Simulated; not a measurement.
# LiPt: the cost of one run

Method: DFT PBE, scalar-relativistic, plane waves, PAW.

### 1 The structure to begin with

Symmetry: C2/c, No. 15, monoclinic system. Conventional cell: a = 5.168 Å, b = 3.776 Å, c = 5.659 Å, α = 90.00°, β = 99.54°, γ = 90.00°. Around Li (site symmetry -1) lie 4 Pt at 2.15 to 2.16 Å. Pt (site symmetry 2) has 4 Li at 2.15 to 2.16 Å as nearest neighbours.

As a file:

```cif
data_structure
_symmetry_space_group_name_H-M 'C2/c'
_symmetry_Int_Tables_number 15
_cell_length_a 5.1678
_cell_length_b 3.7763
_cell_length_c 5.6589
_cell_angle_alpha 90.000
_cell_angle_beta 99.540
_cell_angle_gamma 90.000
_cell_volume 108.91
loop_
_atom_site_label
_atom_site_type_symbol
_atom_site_symmetry_multiplicity
_atom_site_Wyckoff_symbol
_atom_site_fract_x
_atom_site_fract_y
_atom_site_fract_z
_atom_site_occupancy
Li1 Li 4 c 0.25000 0.25000 0.00000 1
Pt1 Pt 4 e 0.50000 0.91840 0.25000 1
```

This is candidate A: tenorite type (C2/c, No. 15).

(A quick probe on a coarse mesh, which set the mesh and smearing, is not shown.)

### 3 Coarse relaxation (candidate A)

input.yaml

```yaml
crystal:
  lattice:
    - [2.5838823928, -1.8881644592, 0.0]
    - [2.5838823928, 1.8881644592, 0.0]
    - [-0.9378813973, 0.0, 5.5806056059]
  atoms:
    - { symbol: Li, position: [0.0, 0.5, 0.0] }
    - { symbol: Li, position: [0.5, 0.0, 0.5] }
    - { symbol: Pt, position: [0.5816, 0.4184, 0.25] }
    - { symbol: Pt, position: [0.4184, 0.5816, 0.75] }
basis:
  ecutwfc: 420
kpoints:
  mp_grid: { grid: [6, 6, 4] }
hamiltonian:
  xc: pbe
scf:
  occupations: { method: gaussian, width: 0.1 }
  lower_state_search: "off"
output:
  forces: true
  stress: true
  eigenvalues: true
relax:
  adjacent_minimum: "off"
  f_tol: 0.04
  max_steps: 70
  cell: { stress_tol: 0.4 }
```

Run with:

```
$ dft run input.yaml --threads 1 --pin off --max-ram 2560MiB --backend cpu --events-out ev --progress --plain --runs-dir out
```

What time and memory should one allow on 1 thread of Arm Neoverse V2, shared host?

About 72 s, with a peak of 0.36 GiB.
